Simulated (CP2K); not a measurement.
**C2H5OSSi (SMILES CC(=O)S[SiH2]): AM1**

What is the vertical doublet–quartet gap of C2H5OSSi at AM1? 

The results are computed with CP2K 2026.2.

2 further runs of the same task are left out: 1 that didn't finish, 1 set aside as unsound or not needed.

### 1 The structure to begin with

C2H5OSSi: 10 atoms, total charge 0, spin state doublet. SMILES: `CC(=O)S[SiH2]`. Geometry: relaxed at GFN2-xTB. This is one conformer, not always the lowest.

Bond lengths: C1–C2 1.489 Å, C2–O3 1.227 Å, C2–S4 1.728 Å, S4–Si5 2.205 Å, C1–H6 1.088 Å, C1–H7 1.091 Å, C1–H8 1.087 Å, Si5–H9 1.449 Å, Si5–H10 1.461 Å. Some angles: C1–C2–O3 124.8°, C1–C2–S4 118.9°, O3–C2–S4 116.3°, C2–S4–Si5 85.1°, C2–C1–H6 109.9°, C2–C1–H7 108.9°, C2–C1–H8 110.5°, S4–Si5–H9 107.9°, S4–Si5–H10 101.4°, H6–C1–H7 108.3°. A long bond or contact: O3–Si5 2.353 Å.

### 2 Energy and forces at AM1

Input file run.inp:

```
&GLOBAL
   PROJECT run
   RUN_TYPE ENERGY_FORCE
   PRINT_LEVEL MEDIUM
&END GLOBAL

&FORCE_EVAL
   METHOD Quickstep
   &DFT
      MULTIPLICITY 2
      UNRESTRICTED_KOHN_SHAM T
      &QS
         METHOD AM1
         EPS_DEFAULT 1.0E-10
         &SE
            &COULOMB
               CUTOFF [angstrom] 50
               RC_RANGE [angstrom] 0
            &END COULOMB
            &EXCHANGE
               CUTOFF [angstrom] 50
               RC_RANGE [angstrom] 0
            &END EXCHANGE
         &END SE
      &END QS
      &POISSON
         PERIODIC NONE
         POISSON_SOLVER ANALYTIC
      &END POISSON
      # SCF settings
      &SCF
         SCF_GUESS ATOMIC
         EPS_SCF 1.0E-07
         MAX_SCF 50
         &OT
            MINIMIZER DIIS
            PRECONDITIONER FULL_ALL
         &END OT
         &OUTER_SCF
            EPS_SCF 1.0E-07
            MAX_SCF 10
         &END OUTER_SCF
      &END SCF
      # extra output
      &PRINT
         &MOMENTS
            PERIODIC F
            REFERENCE COM
            MAX_MOMENT 1
         &END MOMENTS
         &MO_CUBES
            NLUMO 1
            NHOMO -1
            WRITE_CUBE F
         &END MO_CUBES
         &HIRSHFELD OFF
         &END HIRSHFELD
      &END PRINT
   &END DFT
   &SUBSYS
      # vacuum box
      &CELL
         ABC 16.4 16.6 14.9
         PERIODIC NONE
      &END CELL
      &COORD
         UNIT bohr
         C     -2.4357625    -2.4212305     0.7705358
         C     -0.6239687    -0.3068348     0.3679675
         O      0.1185803     1.1325507     2.0282619
         S      0.6373479     0.1466427    -2.6098252
         Si     2.6662902     3.3441916    -0.8695575
         H     -3.7324926    -1.9504241     2.2958283
         H     -1.3834685    -4.1085103     1.3132274
         H     -3.4643593    -2.8284287    -0.9598486
         H      4.6119144     2.3175979     0.7619376
         H      3.6059376     4.6744265    -3.0985272
      &END COORD
      &TOPOLOGY
         &CENTER_COORDINATES
         &END CENTER_COORDINATES
      &END TOPOLOGY
   &END SUBSYS
   &PRINT
      &FORCES ON
      &END FORCES
   &END PRINT
&END FORCE_EVAL
```

Command:

```bash
$ OMP_NUM_THREADS=1 cp2k.psmp -i run.inp > run.out 2>&1
```

The log of the run:

```text
CP2K| version string:                                       CP2K version 2026.2
[...]
 GLOBAL| Method name                                                        CP2K
[...]
 GLOBAL| Run type                                                   ENERGY_FORCE
[...]
                             - Atoms:                                         10
[...]
                             - Spherical basis functions:                     25
[...]
 Number of electrons:                                                         15
[...]
     1 OT DIIS     0.15E+00    0.0     0.20990428       -28.5143606329 -2.85E+01
[...]
    21 OT DIIS     0.15E+00    0.0     0.00000008       -33.8932024654 -1.33E-11
  *** SCF run converged in    21 steps ***
  Core-core repulsion energy [eV]:                           2012.35787134339807
  Core Hamiltonian energy [eV]:                             -1461.67747030264627
  Two-electron integral energy [eV]:                        -2945.92268690875835
  Electronic energy [eV]:                                   -2934.63881375702567
  Total energy [eV]:                                         -922.28094241362737
  Atomic reference energy [eV]:                               921.72727593227683
  Heat of formation [kcal/mol]:                               -12.76785338769823
[...]
 SE_DIPOLE| Moment [Debye]          1.05137530       0.86793039      -0.70281323
 SE_DIPOLE| Derivative [a.u.]       0.00000000       0.00000000       0.00000000
 *** WARNING in qs_scf_post_se.F:140 :: Printing of MO cube files not ***
 *** implemented for Semi-Empirical method.                           ***
 ENERGY| Total FORCE_EVAL ( QS ) energy [hartree]            -33.893202465389287
 FORCES| Atomic forces [hartree/bohr]
 FORCES|   Atom     x               y               z               |f|
 FORCES|      1  1.56482885E-02  1.57847402E-02 -4.85463210E-03   2.27507012E-02
 FORCES|      2 -1.20553171E-02 -2.98813344E-02 -2.59212116E-02   4.13537667E-02
 FORCES|      3  4.63239147E-05  2.01316130E-02  3.89630087E-02   4.38565849E-02
 FORCES|      4 -2.03890064E-02 -2.39967059E-02 -1.27777455E-02   3.39827053E-02
 FORCES|      5  2.59384231E-02  2.73153720E-02 -3.15230967E-03   3.78003756E-02
 FORCES|      6 -1.49947306E-02  5.64819463E-03  1.53970994E-02   2.22219422E-02
 FORCES|      7  1.20330349E-02 -1.75256742E-02  5.83363152E-03   2.20448280E-02
 FORCES|      8 -1.24120649E-02 -3.48771020E-03 -1.84161554E-02   2.24806196E-02
 FORCES|      9  5.62225948E-03  3.12834171E-03  2.08878440E-03   6.76456531E-03
 FORCES|     10  5.62789222E-04  2.88316308E-03  2.83953019E-03   4.08562024E-03
 FORCES| Sum    -1.09287579E-15  8.04911693E-16  8.32667268E-17
 FORCES| Total atomic force                                       1.35985061E-15
[...]
```

It took 1.1 s on 1 thread of Arm Neoverse V2, shared host.

### 3 The quartet, same level

Input file calc.inp:

```
&GLOBAL
 PROJECT calc
 RUN_TYPE ENERGY_FORCE
 PRINT_LEVEL MEDIUM
&END GLOBAL

&FORCE_EVAL
 METHOD QS
 &DFT
  CHARGE 0
  MULTIPLICITY 4
  UKS T
  &QS
   METHOD AM1
   EPS_DEFAULT 1.0E-10
   &SE
    &COULOMB
     CUTOFF [angstrom] 50
     RC_RANGE [angstrom] 0
    &END COULOMB
    &EXCHANGE
     CUTOFF [angstrom] 50
     RC_RANGE [angstrom] 0
    &END EXCHANGE
   &END SE
  &END QS
  ! isolated system
  &POISSON
   PERIODIC NONE
   POISSON_SOLVER ANALYTIC
  &END POISSON
  &SCF
   SCF_GUESS ATOMIC
   EPS_SCF 1.0E-07
   MAX_SCF 150
   &DIAGONALIZATION
    ALGORITHM STANDARD
   &END DIAGONALIZATION
   &MIXING
    METHOD DIRECT_P_MIXING
    ALPHA 0.4
   &END MIXING
  &END SCF
  ! extra output
  &PRINT
   &MOMENTS
    PERIODIC F
    REFERENCE COM
    MAX_MOMENT 1
   &END MOMENTS
   &MO ON
    ENERGIES T
    OCCUPATION_NUMBERS T
    NDIGITS 6
    &EACH
     QS_SCF 0
    &END EACH
    ADD_LAST NUMERIC
   &END MO
   &HIRSHFELD OFF
   &END HIRSHFELD
  &END PRINT
 &END DFT
 &SUBSYS
  ! vacuum box
  &CELL
   ABC [angstrom] 16.4 16.6 14.9
   PERIODIC NONE
  &END CELL
  &COORD
   UNIT bohr
   C     -2.4357625    -2.4212305     0.7705358
   C     -0.6239687    -0.3068348     0.3679675
   O      0.1185803     1.1325507     2.0282619
   S      0.6373479     0.1466427    -2.6098252
   Si     2.6662902     3.3441916    -0.8695575
   H     -3.7324926    -1.9504241     2.2958283
   H     -1.3834685    -4.1085103     1.3132274
   H     -3.4643593    -2.8284287    -0.9598486
   H      4.6119144     2.3175979     0.7619376
   H      3.6059376     4.6744265    -3.0985272
  &END COORD
  &TOPOLOGY
   &CENTER_COORDINATES
   &END CENTER_COORDINATES
  &END TOPOLOGY
 &END SUBSYS
 &PRINT
  &FORCES ON
  &END FORCES
 &END PRINT
&END FORCE_EVAL
```

Command:

```bash
$ OMP_NUM_THREADS=1 cp2k.psmp calc.inp > calc.out
```

The log of the run:

```text
CP2K| version string:                                       CP2K version 2026.2
[...]
 GLOBAL| Method name                                                        CP2K
[...]
 GLOBAL| Run type                                                   ENERGY_FORCE
[...]
                             - Atoms:                                         10
[...]
                             - Spherical basis functions:                     25
[...]
 Number of electrons:                                                         16
[...]
     1 P_Mix/Diag. 0.40E+00    0.0     0.35723447       -27.5670000351 -2.76E+01
[...]
    45 DIIS/Diag.  0.43E-07    0.0     0.00000005       -33.8240855178 -1.21E-13
  *** SCF run converged in    45 steps ***
  Core-core repulsion energy [eV]:                           2012.35787134339807
  Core Hamiltonian energy [eV]:                             -1444.29950040289305
  Two-electron integral energy [eV]:                        -2976.91709112738954
  Electronic energy [eV]:                                   -2932.75804596658782
  Total energy [eV]:                                         -920.40017462318974
  Atomic reference energy [eV]:                               921.72727593227683
  Heat of formation [kcal/mol]:                                30.60368564070176
[...]
 SE_DIPOLE| Moment [Debye]          2.83285080       3.74745215       0.54932042
 SE_DIPOLE| Derivative [a.u.]       0.00000000       0.00000000       0.00000000
 ENERGY| Total FORCE_EVAL ( QS ) energy [hartree]            -33.824085517849554
 FORCES| Atomic forces [hartree/bohr]
 FORCES|   Atom     x               y               z               |f|
 FORCES|      1  1.39005297E-02  1.66838407E-02 -2.33003349E-03   2.18404286E-02
 FORCES|      2 -7.67082039E-03 -1.40664938E-02 -1.19715513E-02   2.00006443E-02
 FORCES|      3 -1.11529495E-02  4.18617409E-03  4.03641388E-02   4.20853423E-02
 FORCES|      4 -6.22333210E-03 -1.97027943E-02 -1.96368770E-02   2.85050329E-02
 FORCES|      5  1.97243295E-02  2.38214368E-02 -1.39838781E-02   3.39419928E-02
 FORCES|      6 -1.54978426E-02  4.67949621E-03  1.56319084E-02   2.25041634E-02
 FORCES|      7  1.18672744E-02 -1.76262340E-02  5.95010322E-03   2.20662651E-02
 FORCES|      8 -1.26090419E-02 -3.51970744E-03 -1.79954746E-02   2.22533904E-02
 FORCES|      9  7.01383289E-03 -1.15692580E-03  1.57337113E-03   7.28064734E-03
 FORCES|     10  6.48019935E-04  6.70120760E-03  2.39829304E-03   7.14688202E-03
 FORCES| Sum    -3.33066907E-16  4.71844785E-16 -1.11022302E-15
 FORCES| Total atomic force                                       1.25146563E-15
[...]
```

It took 0.28 s on 1 thread of Arm Neoverse V2, shared host.

### 4 What came out

Level: AM1.

| quantity | value |
| --- | --- |
| doublet: total energy | -33.89320 Eh |
| doublet: dipole moment | 1.53 D |
| doublet: heat of formation at this unrelaxed shape | -12.8 kcal/mol |
| doublet: largest force on an atom | 2.255 eV/Å |
| quartet: total energy | -33.82409 Eh |
| quartet: dipole moment | 4.73 D |
| quartet: HOMO energy (highest over α and β) | -8.11 eV |
| quartet: heat of formation at this unrelaxed shape | 30.6 kcal/mol |
| quartet: largest force on an atom | 2.164 eV/Å |
| vertical energy of the quartet above the doublet | 1.881 eV |

What this shows: At this shape the quartet lies 1.88 eV (181 kJ/mol) above the doublet. The largest force (doublet) is 2.26 eV/Å: the shape isn't a stationary point for this species at this level.
